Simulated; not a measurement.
# CH2BN (SMILES BC#N): revPBE/STO-3G

What is the electronic atomisation energy of CH2BN at revPBE/STO-3G? 

The calculation is run with an electronic-structure code.

73 further runs of the same task are left out: 73 set aside as unsound or not needed.

## (1) The molecule

The species is CH2BN (5 atoms), meant as a singlet with charge 0. SMILES: `BC#N`. The coordinates come from a PBE0-D4/def2-TZVP relaxation.

Bond lengths: B1–C2 1.522 Å, C2–N3 1.154 Å, B1–H4 1.189 Å, B1–H5 1.189 Å. Angles: B1–C2–N3 180.0°, C2–B1–H4 118.9°, C2–B1–H5 118.9°, H4–B1–H5 122.2°.

## (2) A single-point energy at revPBE/STO-3G

Input file input.yaml:

```yaml
crystal:
  periodic: [false, false, false]
  atoms:
    - {symbol: B, position_ang: [-0.219200, 0.441300, -0.341900]}
    - {symbol: C, position_ang: [0.352700, -0.696700, 0.490700]}
    - {symbol: N, position_ang: [0.786500, -1.559600, 1.122200]}
    - {symbol: H, position_ang: [-0.744300, 0.187400, -1.377600]}
    - {symbol: H, position_ang: [-0.125900, 1.554000, 0.065300]}
basis:
  gaussian: {orbitals: STO-3G}
hamiltonian: {xc: {name: revPBE}}
accuracy: high
```

On the command line:

```console
$ dft run input.yaml --threads 1 --pin off --max-ram 2610MiB --events-out events.jsonl --progress --plain --runs-dir runs
```

Log:

```text
Warning: RAYON_NUM_THREADS=1 ignored (pool sized by the plan → 1); use --threads N
Functional definition: revPBE
  name "revPBE"
  parameter kappa = 1.245
  parameter beta = 0.06672455060314922
  exchange = pbe_x(kappa = kappa, mu = beta*pi^2/3)
  correlation = pbe_c(beta = beta)
296 factors; integrals over basis functions are off by at most 8.1e-9 eV
mean field evaluation 1: about -3191.4481 eV, gradient 2.3e1 eV
mean field evaluation 2: about -3180.7773 eV, gradient 6.4e1 eV
mean field evaluation 4: about -3192.8015 eV, gradient 1.3e0 eV
mean field evaluation 8: about -3192.7128 eV, gradient 2.6e-2 eV
mean field evaluation 16: about -3192.7128 eV, gradient 3.9e-9 eV
mean field -3192.71279951 eV, -117.3300312836 hartree, gradient 4.8e-9 eV, S^2 0.000000; 0 other end points of the search recorded, 0 dependent functions left out
reference -3192.71280143 eV, -117.3300313542 hartree; 10, 10 occupied and 7, 7 virtual orbitals, 296 factors
Total energy: -3192.71280143 eV, -117.3300313542 hartree
```

Run time: 0.89 s. Hardware: 1 thread of Arm Neoverse V1, shared host.

## (3) The B atom at the same level

Input file job.yaml:

```yaml
crystal:
  periodic: [false, false, false]
  atoms:
    - symbol: B
      position_ang: [0.000000, 0.000000, 0.000000]
basis:
  gaussian: {orbitals: STO-3G}
total_charge: 0
magnetization: {spin_polarized: true, initial_magnetization: 1}
hamiltonian: {xc: {name: revPBE}}
accuracy: high
```

Run the same way, it converges to -24.26814 Eh (log not shown).

## (4) The C atom at the same level

Input file in.yaml:

```yaml
crystal:
  periodic: [false, false, false]
  atoms:
    - {symbol: C, position_ang: [0.000000, 0.000000, 0.000000]}
basis:
  gaussian:
    orbitals: STO-3G
magnetization:
  spin_polarized: true
  initial_magnetization: 2
hamiltonian:
  xc: {name: revPBE}
accuracy: high
total_charge: 0
```

Run the same way, it converges to -37.33887 Eh (log not shown).

## (5) The H atom, same level

Input file job.yaml:

```yaml
basis:
  gaussian: {orbitals: STO-3G}
crystal:
  periodic: [false, false, false]
  atoms:
    - {symbol: H, position_ang: [0.000000, 0.000000, 0.000000]}
magnetization: {spin_polarized: true, initial_magnetization: 1}
accuracy: high
hamiltonian: {xc: {name: revPBE}}
```

Run the same way, it converges to -0.47010 Eh (log not shown).

## (6) The N atom, same level

Input file molecule.yaml:

```yaml
crystal:
  periodic: [false, false, false]
  atoms:
    - {symbol: N, position_ang: [0.000000, 0.000000, 0.000000]}
basis:
  gaussian:
    orbitals: STO-3G
accuracy: high
hamiltonian:
  xc: {name: revPBE}
magnetization:
  spin_polarized: true
  initial_magnetization: 3
```

On the command line:

```console
$ dft run molecule.yaml --threads 1 --pin off --max-ram 2610MiB --events-out events.jsonl --progress --plain --runs-dir runs
```

Log:

```text
Warning: RAYON_NUM_THREADS=1 ignored (pool sized by the plan → 1); use --threads N
[... 6 set-up lines as earlier in the session ...]
15 factors; integrals over basis functions are off by at most 1.1e-9 eV
mean field evaluation 1: about -1466.0095 eV, gradient 6.7e-10 eV
mean field evaluation 2: about -1466.0098 eV, gradient 3.0e-9 eV
mean field -1466.00983731 eV, -53.8748678241 hartree, gradient 0.0e0 eV, S^2 3.750000; 0 other end points of the search recorded, 0 dependent functions left out
reference -1466.00983839 eV, -53.8748678637 hartree; 5, 2 occupied and 0, 3 virtual orbitals, 15 factors
Total energy: -1466.00983839 eV, -53.8748678637 hartree
```

Run time: 0.16 s. Hardware: 1 thread of Arm Neoverse V1, shared host.

## (7) Results

At revPBE/STO-3G:

| quantity | value |
| --- | --- |
| molecule: total energy | -117.33003 Eh |
| B atom: total energy | -24.26814 Eh |
| B atom: ⟨S²⟩ | 0.750 |
| C atom: total energy | -37.33887 Eh |
| C atom: ⟨S²⟩ | 2.000 |
| H atom: total energy | -0.47010 Eh |
| H atom: ⟨S²⟩ | 0.750 |
| N atom: total energy | -53.87487 Eh |
| N atom: ⟨S²⟩ | 3.750 |
| electronic atomisation energy | 24.707 eV |

In words: Taking the molecule apart into free atoms costs 24.71 eV (2384 kJ/mol), before zero-point energy and without spin-orbit coupling. In a minimal basis such a difference can be off by several eV, whatever the method.
